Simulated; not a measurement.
# CH3ClFIn (SMILES [CH3][In]([F])[Cl]) at RPA@PBE/def2-SVP (core potential)

What is the vertical ionisation energy of CH3ClFIn at RPA@PBE/def2-SVP (core potential)? 

The results are computed with an electronic-structure code.

118 further runs of the same task are left out: 1 that didn't finish, 117 set aside as unsound or not needed. Runs told in other sessions of the task aren't counted.

## Step 1: The molecule

CH3ClFIn has 7 atoms, charge 0, and is taken as a singlet. As SMILES, `[CH3][In]([F])[Cl]`. The coordinates come from a PBE0-D4/def2-TZVP relaxation.

Bond lengths: C1–In2 2.122 Å, In2–F3 1.947 Å, In2–Cl4 2.316 Å, C1–H5 1.089 Å, C1–H6 1.090 Å, C1–H7 1.088 Å. Angles: C1–In2–F3 121.8°, C1–In2–Cl4 129.4°, F3–In2–Cl4 108.8°, In2–C1–H5 109.1°, In2–C1–H6 108.9°, In2–C1–H7 109.1°, H5–C1–H6 109.2°, H5–C1–H7 110.4°, H6–C1–H7 110.2°.

## Step 2: The energy at RPA@PBE/def2-SVP (core potential)

molecule.yaml

```yaml
crystal:
  periodic: [false, false, false]
  atoms:
    - {symbol: C, position_ang: [-0.390800, 0.951400, 0.427300]}
    - {symbol: In, position_ang: [0.391000, -0.846100, -0.384300]}
    - {symbol: F, position_ang: [2.306000, -1.125500, -0.600500]}
    - {symbol: Cl, position_ang: [-0.728400, -2.728700, -1.135500]}
    - {symbol: H, position_ang: [-1.112900, 1.373000, -0.270800]}
    - {symbol: H, position_ang: [-0.891300, 0.725700, 1.368500]}
    - {symbol: H, position_ang: [0.426300, 1.650400, 0.595200]}
basis:
  gaussian:
    orbitals: def2-SVP
accuracy: high
correlation:
  method: rpa
  frozen_orbitals: {C: 1, Cl: 5, F: 1, H: 0, In: 4}
hamiltonian:
  xc: pbe
```

On the command line:

```
$ dft run molecule.yaml --threads 1 --pin off --max-ram 3480MiB --events-out events.jsonl --progress --plain --runs-dir runs
```

The program printed:

```text
Warning: RAYON_NUM_THREADS=1 ignored (pool sized by the plan → 1); use --threads N
Functional definition: PBE
  name "PBE"
  parameter kappa = 0.804
  parameter beta = 0.06672455060314922
  exchange = pbe_x(kappa = kappa, mu = beta*pi^2/3)
  correlation = pbe_c(beta = beta)
1981 factors; integrals over basis functions are off by at most 3.3e-9 eV
mean field evaluation 1: about -21474.2586 eV, gradient 6.9e1 eV
mean field evaluation 2: about -21474.2535 eV, gradient 6.9e1 eV
mean field evaluation 4: about -21478.9189 eV, gradient 5.0e1 eV
mean field evaluation 8: about -21485.1603 eV, gradient 5.4e-1 eV
mean field evaluation 16: about -21485.1593 eV, gradient 5.5e-5 eV
mean field evaluation 32: about -21464.9332 eV, gradient 5.4e1 eV
mean field -21485.15930933 eV, -789.5650414540 hartree, gradient 1.5e-8 eV, S^2 0.000000; 2 other end points of the search recorded, 0 dependent functions left out
11 core orbitals not correlated: weight in the atoms' cores, before any rotation towards them, 1.000 or more for the frozen orbitals, at most 0.000 for the correlated occupied ones
reference -21429.89049853 eV, -787.5339501195 hartree; 17, 17 occupied and 59, 59 virtual orbitals, 1981 factors
Total energy: -21453.82972710 eV, -788.4137005429 hartree
```

Run time: 13 s. Hardware: 1 thread of Arm Neoverse V2, shared host; peak memory 0.4 GiB.

## Step 3: The doublet cation, same level

molecule.yaml: that of step 2 with these lines changed.

```diff
@@ -11,9 +11,7 @@
 basis:
-  gaussian:
-    orbitals: def2-SVP
+  gaussian: {orbitals: def2-SVP}
 accuracy: high
-correlation:
-  method: rpa
-  frozen_orbitals: {C: 1, Cl: 5, F: 1, H: 0, In: 4}
-hamiltonian:
-  xc: pbe
+magnetization: {spin_polarized: true, initial_magnetization: 1}
+correlation: {method: rpa, frozen_orbitals: {C: 1, Cl: 5, F: 1, H: 0, In: 4}}
+hamiltonian: {xc: pbe}
+total_charge: 1
```

On the command line:

```
$ dft run molecule.yaml --threads 1 --pin off --max-ram 3480MiB --events-out events.jsonl --progress --plain --runs-dir runs
```

The program printed:

```text
Warning: RAYON_NUM_THREADS=1 ignored (pool sized by the plan → 1); use --threads N
Functional definition: PBE
  name "PBE"
  parameter kappa = 0.804
  parameter beta = 0.06672455060314922
  exchange = pbe_x(kappa = kappa, mu = beta*pi^2/3)
  correlation = pbe_c(beta = beta)
1981 factors; integrals over basis functions are off by at most 3.3e-9 eV
mean field evaluation 1: about -21452.6216 eV, gradient 7.0e1 eV
mean field evaluation 2: about -21452.6123 eV, gradient 7.0e1 eV
mean field evaluation 4: about -21441.4909 eV, gradient 6.7e1 eV
mean field evaluation 8: about -21473.3704 eV, gradient 1.3e1 eV
mean field evaluation 16: about -21474.8419 eV, gradient 9.8e-1 eV
mean field evaluation 32: about -21474.8486 eV, gradient 2.8e-8 eV
mean field evaluation 64: about -21474.8125 eV, gradient 2.4e0 eV
mean field evaluation 96: about -21474.8476 eV, gradient 1.2e-1 eV
mean field evaluation 128: about -21419.4462 eV, gradient 6.1e1 eV
mean field -21474.84855121 eV, -789.1861280817 hartree, gradient 2.9e-8 eV, S^2 0.753358; 10 other end points of the search recorded, 0 dependent functions left out
11 core orbitals not correlated: weight in the atoms' cores, before any rotation towards them, 1.000 or more for the frozen orbitals, at most 0.000 for the correlated occupied ones
reference -21418.70107150 eV, -787.1227462606 hartree; 17, 16 occupied and 59, 60 virtual orbitals, 1981 factors
Total energy: -21443.62963125 eV, -788.0388539341 hartree
```

Wall time 36 s (1 thread of Arm Neoverse V2, shared host); peak memory 0.52 GiB.

## Step 4: What came out

At RPA@PBE/def2-SVP (core potential), 11 core orbitals frozen:

| quantity | value |
| --- | --- |
| singlet CH3ClFIn: total energy | -788.41370 Eh |
| singlet CH3ClFIn: RPA correlation energy (valence) | -879.8 mEh |
| doublet cation: total energy | -788.03885 Eh |
| doublet cation: RPA correlation energy (valence) | -916.1 mEh |
| doublet cation: ⟨S²⟩ of the reference determinant | 0.753 |
| vertical ionisation energy (to the doublet cation) | 10.200 eV |

The vertical ionisation energy comes to 10.20 eV (235 kcal/mol).
